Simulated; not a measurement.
**CH₂OSZn: an energy map over bond length C1–H5 and bond length C1–H6**

How does the energy of CH2OSZn, SMILES C1[O][Zn][S]1 change over two coordinates at once? A grid of runs gives the map.

Method: RKS PBE-D4/def2-TZVP; program: unnamed code.

## (1) The system as given

SMILES `C1[O][Zn][S]1`, 6 atoms, charge 0, spin multiplicity 1.

Atoms are counted from 1 here; the program's logs count them from 0.

Bond lengths: C1–O2 1.390 Å, C1–Zn3 2.365 Å, C1–S4 1.957 Å, C1–H5 1.117 Å, C1–H6 1.117 Å, O2–Zn3 1.887 Å, Zn3–S4 2.206 Å. Angles: O2–C1–Zn3 52.9°, O2–C1–S4 113.5°, O2–C1–H5 112.8°, O2–C1–H6 112.8°, Zn3–C1–S4 60.5°, Zn3–C1–H5 124.7°, Zn3–C1–H6 124.8°, S4–C1–H5 103.5°, S4–C1–H6 103.5°, H5–C1–H6 110.2°, C1–O2–Zn3 91.1°, C1–Zn3–O2 36.0°, C1–Zn3–S4 50.5°, O2–Zn3–S4 86.5°, C1–S4–Zn3 68.9°.

Geometry (Å):

```
atom    x (Å)    y (Å)    z (Å)
  C1  -0.2152   0.4410  -0.0761
  O2   1.1271   0.5399   0.2709
 Zn3   1.2705  -1.3377   0.3932
  S4  -0.8628  -1.4032  -0.1640
  H5  -0.8915   0.9191   0.6733
  H6  -0.4280   0.8408  -1.0972
```

This geometry comes from a loose relaxation at PBE in a small basis, which is not shown.

## (2) Relaxing the molecule

Input file input.yaml:

```yaml
crystal:
  periodic: [false, false, false]
  atoms:
    - { symbol: C, position_ang: [-0.215205, 0.440993, -0.076135] }
    - { symbol: O, position_ang: [1.12706, 0.539948, 0.27089] }
    - { symbol: Zn, position_ang: [1.270468, -1.337666, 0.39322] }
    - { symbol: S, position_ang: [-0.862775, -1.403151, -0.164041] }
    - { symbol: H, position_ang: [-0.891548, 0.919121, 0.673256] }
    - { symbol: H, position_ang: [-0.42801, 0.840755, -1.0972] }
basis:
  gaussian: { orbitals: def2-TZVP }
hamiltonian:
  xc: pbe
  dispersion: d4
output:
  forces: true
relax:
  f_tol: 0.003
  max_steps: 120
```

Launch:

```sh
> dft run input.yaml --threads 1 --pin off --max-ram 2560MiB --backend cpu --events-out ev --progress --plain --runs-dir out
```

The log of the run (excerpt; [...] marks lines left out):

```text
Warning: RAYON_NUM_THREADS=1 ignored (pool sized by the plan → 1); use --threads N
[...]
Functional definition: PBE
[...]
1140 factors; their error is unknown
[...]
mean field -62357.40729345 eV, -2291.5924506654 hartree, gradient 2.1e-5 eV, S^2 0.000000; 1 other end points of the search recorded, 0 dependent functions left out
[...]
reference -62357.40733251 eV, -2291.5924521010 hartree; 31, 31 occupied and 128, 128 virtual orbitals, 1140 factors
relax step   1: F+E_penalty+E_count = -62357.54944849 eV  Δ(F+E_penalty+E_count) = +0.000e0 eV  max|allowed force component| = 6.672e-1 eV/Å  Δτ_max = 0.0000 Å  (46 SCF iters, accepted)
[...]
relax step   7: F+E_penalty+E_count = -62357.56116322 eV  Δ(F+E_penalty+E_count) = -2.210e-7 eV  max|allowed force component| = 6.344e-3 eV/Å  Δτ_max = 0.0004 Å  (37 SCF iters, accepted)
[...]
relax step   8: F+E_penalty+E_count = -62357.56116473 eV  Δ(F+E_penalty+E_count) = -1.508e-6 eV  max|allowed force component| = 3.332e-4 eV/Å  Δτ_max = 0.0002 Å  (37 SCF iters, accepted)
1140 factors; their error is unknown
[...]
mean field -62357.41883671 eV, -2291.5928748726 hartree, gradient 1.6e-5 eV, S^2 0.000000; 2 other end points of the search recorded, 0 dependent functions left out
[...]
reference -62357.41887554 eV, -2291.5928762995 hartree; 31, 31 occupied and 128, 128 virtual orbitals, 1140 factors
Total energy: -62357.56120356 eV, -2291.5981067577 hartree
Atom 0 at    -0.232054     0.434490    -0.080176 Å, force     0.000333    -0.000218     0.000080 eV/Å
Atom 1 at     1.123740     0.541754     0.270375 Å, force    -0.000155     0.000175    -0.000017 eV/Å
Atom 2 at     1.269366    -1.338287     0.392370 Å, force     0.000162     0.000060     0.000012 eV/Å
Atom 3 at    -0.856063    -1.386236    -0.162705 Å, force    -0.000327     0.000237    -0.000073 eV/Å
Atom 4 at    -0.883351     0.913340     0.670883 Å, force    -0.000031    -0.000121     0.000073 eV/Å
Atom 5 at    -0.421648     0.834938    -1.090757 Å, force     0.000018    -0.000134    -0.000074 eV/Å
Dipole moment:     0.426111    -0.348297     0.127252 e Å
```

Run time: 33 s. Hardware: 1 thread of Intel Xeon 6975P-C (Granite Rapids), shared host; peak memory 0.33 GiB.

The steps of the relaxation:

```csv
step,energy from step 1 (eV),largest force component (eV/Å)
1,0.0000,0.6672
2,-0.0081,0.3612
3,-0.0110,0.1095
4,-0.0117,0.0261
5,-0.0117,0.0170
6,-0.0117,0.0052
7,-0.0117,0.0063
8,-0.0117,0.0003
```

Bond lengths before and after, largest changes first:

```
  bond  before (Å)  after (Å)  change (Å)
 C1–S4       1.957      1.926      -0.030
 C1–O2       1.390      1.404      +0.015
 C1–H6       1.117      1.103      -0.014
 C1–H5       1.117      1.103      -0.014
Zn3–S4       2.206      2.197      -0.009
C1–Zn3       2.365      2.371      +0.006
O2–Zn3       1.887      1.890      +0.003
```

## (3) The grid

The axes are (1) bond length C1–H5: 11 values from 0.927 to 1.434 Å; (2) bond length C1–H6: 11 values from 0.971 to 1.379 Å.

Nothing else is relaxed (all other coordinates rigid). Energies count from the relaxed molecule at the same level. Points are written as (first, second).

Below, 3 of the grid's runs; all are launched alike.

## (4) Point (1.231 Å, 1.094 Å)

Input file input.yaml:

```yaml
crystal:
  periodic: [false, false, false]
  atoms:
    - { symbol: C, position_ang: [-0.232054, 0.43449, -0.080176] }
    - { symbol: O, position_ang: [1.12374, 0.541754, 0.270375] }
    - { symbol: Zn, position_ang: [1.269366, -1.338287, 0.39237] }
    - { symbol: S, position_ang: [-0.856063, -1.386236, -0.162705] }
    - { symbol: H, position_ang: [-0.958644, 0.968697, 0.757709] }
    - { symbol: H, position_ang: [-0.420026, 0.831513, -1.082112] }
basis:
  gaussian: { orbitals: def2-TZVP }
hamiltonian:
  xc: pbe
  dispersion: d4
output:
  forces: true
```

Launch:

```sh
> dft run input.yaml --threads 1 --pin off --max-ram 2560MiB --backend cpu --events-out ev --progress --plain --runs-dir out
```

The log of the run (excerpt; [...] marks lines left out):

```text
Warning: RAYON_NUM_THREADS=1 ignored (pool sized by the plan → 1); use --threads N
[...]
Functional definition: PBE
[...]
1140 factors; their error is unknown
[...]
mean field -62357.22789658 eV, -2291.5858579521 hartree, gradient 1.7e-5 eV, S^2 0.000000; 1 other end points of the search recorded, 0 dependent functions left out
[...]
reference -62357.22793588 eV, -2291.5858593964 hartree; 31, 31 occupied and 128, 128 virtual orbitals, 1140 factors
Total energy: -62357.37008498 eV, -2291.5910832794 hartree
Atom 0 at    -0.232054     0.434490    -0.080176 Å, force    -1.178597     0.864903     1.986642 eV/Å
Atom 1 at     1.123740     0.541754     0.270375 Å, force    -0.251896     0.033639    -0.013109 eV/Å
Atom 2 at     1.269366    -1.338287     0.392370 Å, force     0.005677    -0.035532    -0.011964 eV/Å
Atom 3 at    -0.856063    -1.386236    -0.162705 Å, force     0.009712     0.075010     0.041387 eV/Å
Atom 4 at    -0.958644     0.968697     0.757709 Å, force     1.523717    -1.103413    -1.827202 eV/Å
Atom 5 at    -0.420026     0.831513    -1.082112 Å, force    -0.108613     0.165392    -0.175755 eV/Å
Dipole moment:     0.440268    -0.363534     0.119968 e Å
```

Wall time 4 s (1 thread of Intel Xeon 6975P-C (Granite Rapids), shared host); peak memory 0.2 GiB.

That is 18 kJ/mol from the zero.

## (5) Point (1.079 Å, 1.094 Å)

input.yaml, as its differences from that of step 4:

```diff
@@ -7,3 +7,3 @@
     - { symbol: S, position_ang: [-0.856063, -1.386236, -0.162705] }
-    - { symbol: H, position_ang: [-0.958644, 0.968697, 0.757709] }
+    - { symbol: H, position_ang: [-0.868927, 0.902735, 0.654249] }
     - { symbol: H, position_ang: [-0.420026, 0.831513, -1.082112] }
```

Launch:

```sh
> dft run input.yaml --threads 1 --pin off --max-ram 2560MiB --backend cpu --events-out ev --progress --plain --runs-dir out
```

The log of the run (excerpt; [...] marks lines left out):

```text
Warning: RAYON_NUM_THREADS=1 ignored (pool sized by the plan → 1); use --threads N
[...]
Functional definition: PBE
[...]
1140 factors; their error is unknown
[...]
mean field -62357.40793133 eV, -2291.5924741073 hartree, gradient 1.1e-5 eV, S^2 0.000000; 1 other end points of the search recorded, 0 dependent functions left out
[...]
reference -62357.40796993 eV, -2291.5924755259 hartree; 31, 31 occupied and 128, 128 virtual orbitals, 1140 factors
Total energy: -62357.55035386 eV, -2291.5977080388 hartree
Atom 0 at    -0.232054     0.434490    -0.080176 Å, force     0.439075    -0.406352    -0.277157 eV/Å
Atom 1 at     1.123740     0.541754     0.270375 Å, force     0.061672    -0.006636     0.010842 eV/Å
Atom 2 at     1.269366    -1.338287     0.392370 Å, force    -0.000589     0.008997     0.001344 eV/Å
Atom 3 at    -0.856063    -1.386236    -0.162705 Å, force    -0.005291    -0.017472    -0.004694 eV/Å
Atom 4 at    -0.868927     0.902735     0.654249 Å, force    -0.459537     0.329915     0.555303 eV/Å
Atom 5 at    -0.420026     0.831513    -1.082112 Å, force    -0.035330     0.091548    -0.285638 eV/Å
Dipole moment:     0.423661    -0.345391     0.127138 e Å
```

Wall time 4.3 s (1 thread of Intel Xeon 6975P-C (Granite Rapids), shared host); peak memory 0.2 GiB.

On the map this point reads 1.0 kJ/mol.

## (6) Point (1.434 Å, 1.216 Å)

input.yaml, as its differences from that of step 5:

```diff
@@ -7,4 +7,4 @@
     - { symbol: S, position_ang: [-0.856063, -1.386236, -0.162705] }
-    - { symbol: H, position_ang: [-0.868927, 0.902735, 0.654249] }
-    - { symbol: H, position_ang: [-0.420026, 0.831513, -1.082112] }
+    - { symbol: H, position_ang: [-1.078463, 1.056791, 0.895881] }
+    - { symbol: H, position_ang: [-0.440988, 0.875788, -1.193845] }
 basis:
```

Launch:

```sh
> dft run input.yaml --threads 1 --pin off --max-ram 2560MiB --backend cpu --events-out ev --progress --plain --runs-dir out
```

The log of the run (excerpt; [...] marks lines left out):

```text
Warning: RAYON_NUM_THREADS=1 ignored (pool sized by the plan → 1); use --threads N
[...]
Functional definition: PBE
[...]
1140 factors; their error is unknown
[...]
mean field -62356.36291788 eV, -2291.5540705711 hartree, gradient 5.6e-5 eV, S^2 0.000000; 1 other end points of the search recorded, 0 dependent functions left out
[...]
reference -62356.36295812 eV, -2291.5540720500 hartree; 31, 31 occupied and 128, 128 virtual orbitals, 1140 factors
Total energy: -62356.51092743 eV, -2291.5595098219 hartree
Atom 0 at    -0.232054     0.434490    -0.080176 Å, force    -1.595986     1.969771     0.360461 eV/Å
Atom 1 at     1.123740     0.541754     0.270375 Å, force    -0.937263     0.143794    -0.159678 eV/Å
Atom 2 at     1.269366    -1.338287     0.392370 Å, force     0.014398    -0.141725    -0.005421 eV/Å
Atom 3 at    -0.856063    -1.386236    -0.162705 Å, force     0.052946     0.297085     0.080189 eV/Å
Atom 4 at    -1.078463     1.056791     0.895881 Å, force     2.194525    -1.556322    -2.714968 eV/Å
Atom 5 at    -0.440988     0.875788    -1.193845 Å, force     0.271381    -0.712603     2.439417 eV/Å
Dipole moment:     0.484255    -0.415903     0.106353 e Å
```

It took 3.4 s on 1 thread of Intel Xeon 6975P-C (Granite Rapids), shared host; peak memory 0.2 GiB.

Energy on the map's scale: 101 kJ/mol.

## (7) Energy over the grid

121 points were computed. Energies in kJ/mol, from the relaxed molecule at the same level:

```csv
"bond length C1–H6 (Å) ↓, bond length C1–H5 (Å) →",0.927,0.978,1.028,1.079,1.130,1.181,1.231,1.282,1.333,1.384,1.434
1.379,129,94,74,66,67,74,85,100,117,135,154
1.338,115,80,60,52,52,59,71,85,102,121,139
1.298,102,66,47,38,39,46,57,72,89,107,125
1.257,90,54,35,26,26,33,44,59,76,94,112
1.216,79,44,24,16,16,23,34,48,65,83,101
1.175,71,36,16,7,7,14,25,40,56,74,93
1.134,67,31,11,2,2,9,20,34,51,69,87
1.094,66,30,10,1,1,8,18,33,49,67,85
1.053,70,34,14,5,5,11,22,36,53,71,89
1.012,81,45,24,16,15,22,33,47,63,81,99
0.971,100,64,43,34,34,41,51,65,82,99,117
```

On the same grid, dipole moment (D):

| bond length C1–H6 (Å) ↓, bond length C1–H5 (Å) → | 0.927 | 0.978 | 1.028 | 1.079 | 1.130 | 1.181 | 1.231 | 1.282 | 1.333 | 1.384 | 1.434 |
| --- | --- | --- | --- | --- | --- | --- | --- | --- | --- | --- | --- |
| 1.379 | 2.94 | 2.95 | 2.95 | 2.97 | 2.99 | 3.01 | 3.04 | 3.08 | 3.13 | 3.19 | 3.25 |
| 1.338 | 2.89 | 2.89 | 2.90 | 2.91 | 2.93 | 2.96 | 2.99 | 3.04 | 3.09 | 3.14 | 3.20 |
| 1.298 | 2.84 | 2.84 | 2.85 | 2.87 | 2.89 | 2.92 | 2.95 | 2.99 | 3.05 | 3.10 | 3.17 |
| 1.257 | 2.79 | 2.80 | 2.81 | 2.82 | 2.84 | 2.87 | 2.91 | 2.96 | 3.01 | 3.07 | 3.14 |
| 1.216 | 2.75 | 2.75 | 2.76 | 2.78 | 2.81 | 2.84 | 2.88 | 2.92 | 2.98 | 3.04 | 3.11 |
| 1.175 | 2.71 | 2.72 | 2.73 | 2.75 | 2.77 | 2.81 | 2.85 | 2.90 | 2.95 | 3.02 | 3.08 |
| 1.134 | 2.68 | 2.69 | 2.70 | 2.72 | 2.75 | 2.78 | 2.82 | 2.87 | 2.93 | 3.00 | 3.07 |
| 1.094 | 2.65 | 2.66 | 2.67 | 2.70 | 2.72 | 2.76 | 2.80 | 2.85 | 2.91 | 2.98 | 3.05 |
| 1.053 | 2.63 | 2.64 | 2.65 | 2.68 | 2.71 | 2.74 | 2.79 | 2.84 | 2.90 | 2.97 | 3.04 |
| 1.012 | 2.61 | 2.62 | 2.64 | 2.66 | 2.69 | 2.73 | 2.78 | 2.83 | 2.89 | 2.96 | 3.03 |
| 0.971 | 2.60 | 2.61 | 2.63 | 2.65 | 2.68 | 2.72 | 2.77 | 2.82 | 2.88 | 2.95 | 3.03 |

## (8) Outcome

| quantity | value |
| --- | --- |
| lowest point | (1.079 Å, 1.094 Å), 1.0 kJ/mol |
| highest computed point | (1.434 Å, 1.379 Å), 152 kJ/mol above the lowest |
| dipole moment (D) | 2.60 at (0.927 Å, 0.971 Å) to 3.25 at (1.434 Å, 1.379 Å); 2.70 at the lowest point |
| time for the whole task | 8.9 min on 1 thread, shared host |

What this shows: The lowest computed point is at (1.079 Å, 1.094 Å), 1.0 kJ/mol from the relaxed molecule at the same level. No other kind of well shows on this grid. The highest computed point, (1.434 Å, 1.379 Å), lies 152 kJ/mol above the lowest. Round the minimum the two coordinates are nearly uncoupled.
